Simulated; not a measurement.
# AlClHI (SMILES [Cl][AlH][I]): energies and forces away from the minimum

The task here is to estimate one member of a computed series from the others.

Computed with an electronic-structure code, Gaussian basis. Level: single points with forces in def2-TZVPP.

Levels: PBE-D4, r2SCAN-D4, PBE0-D4, wB97M-V, Hartree-Fock, MP2, CCSD, CCSD(T). Each coordinate is moved by a Gaussian draw of the width named (0.7 of it for atoms other than hydrogen): 0.02, 0.04, 0.02, 0.09 Å.

Correlated methods freeze the cores. Filled d shells of the heavier atoms are correlated. Core potentials replace the inner electrons past krypton, and spin-orbit coupling is left out.

6 further runs of the same task are left out: 6 set aside as unsound or not needed.

**Where the work starts**

SMILES `[Cl][AlH][I]`, 4 atoms, charge 0, spin multiplicity 1.

Atoms are counted from 1 here; the program's logs count them from 0.

Bond lengths: Cl1–Al2 2.160 Å, Al2–I3 2.562 Å, Al2–H4 1.647 Å. Angles: Cl1–Al2–I3 118.3°, Cl1–Al2–H4 123.2°, I3–Al2–H4 118.5°.

As a file:

```mol
AlClHI
  3D, bonds by distance, orders not assigned

  4  3  0  0  0  0  0  0  0  0999 V2000
   -2.0722    0.0174   -0.5676 Cl  0  0
    0.0160    0.2011   -0.0448 Al  0  0
    1.2673   -1.9012    0.7154 I   0  0
    0.8445    1.6224   -0.1233 H   0  0
  1  2  8  0
  2  3  8  0
  2  4  8  0
M  END
```

The first run:

pre/in.yaml reads:

```yaml
crystal:
  periodic: [false, false, false]
  atoms:
    - {symbol: Cl, position_ang: [-2.072200, 0.017400, -0.567600]}
    - {symbol: Al, position_ang: [0.016000, 0.201100, -0.044800]}
    - {symbol: I, position_ang: [1.267300, -1.901200, 0.715400]}
    - {symbol: H, position_ang: [0.844500, 1.622400, -0.123300]}
basis:
  gaussian: {orbitals: def2-SVP}
hamiltonian: {xc: pbe, dispersion: d4}
relax: {f_tol: 0.03, max_steps: 250}
```

No record of the launch command was kept for these runs.

Among the steps run: A first relaxation in a small basis; Relaxation at PBE0-D4; The minimum at every level; Structure 1, width 0.02 Å; Structure 2, width 0.04 Å; Structure 3, width 0.02 Å; Structure 4, width 0.09 Å.

One of the session's tables, all rows but one given; the rest of the session is left out.

```
   method  RMS force component (eV/Å)  angle to CCSD(T) forces (°)  dipole (D)
   PBE-D4                       0.756                          6.4        0.79
r2SCAN-D4                           ?                            ?           ?
  PBE0-D4                       0.747                          2.3        0.90
  wB97M-V                       0.802                          4.3        0.99
  CCSD(T)                       0.812                    reference        0.86
```

**Question.** Estimate the row for r2SCAN-D4.

As computed: RMS force component (eV/Å): 0.751; angle to CCSD(T) forces (°): 1.0; dipole (D): 0.85. In the column «RMS force component (eV/Å)» it lies between PBE0-D4 (0.747) and PBE-D4 (0.756).

Timing: 58 timed runs behind this (inputs of 4 atoms) took 2.4 s to 4.2 min of wall time each (median 7 s), on 2 threads (processor not recorded). Among them: PBE-D4/def2-TZVPP (11 runs), 2.4 to 3.2 s each; PBE0-D4/def2-TZVPP (11 runs), 3.6 to 5 s each; r2SCAN-D4/def2-TZVPP (11 runs), 6 to 7 s each; wB97M-V/def2-TZVPP (11 runs), 13 to 15 s each; PBE0-D4/def2-TZVP relaxation, 21 s; CCSD(T)/def2-TZVPP (11 runs), 18 s to 4.2 min each. Each time covers all that its run computed. The program was a development build.
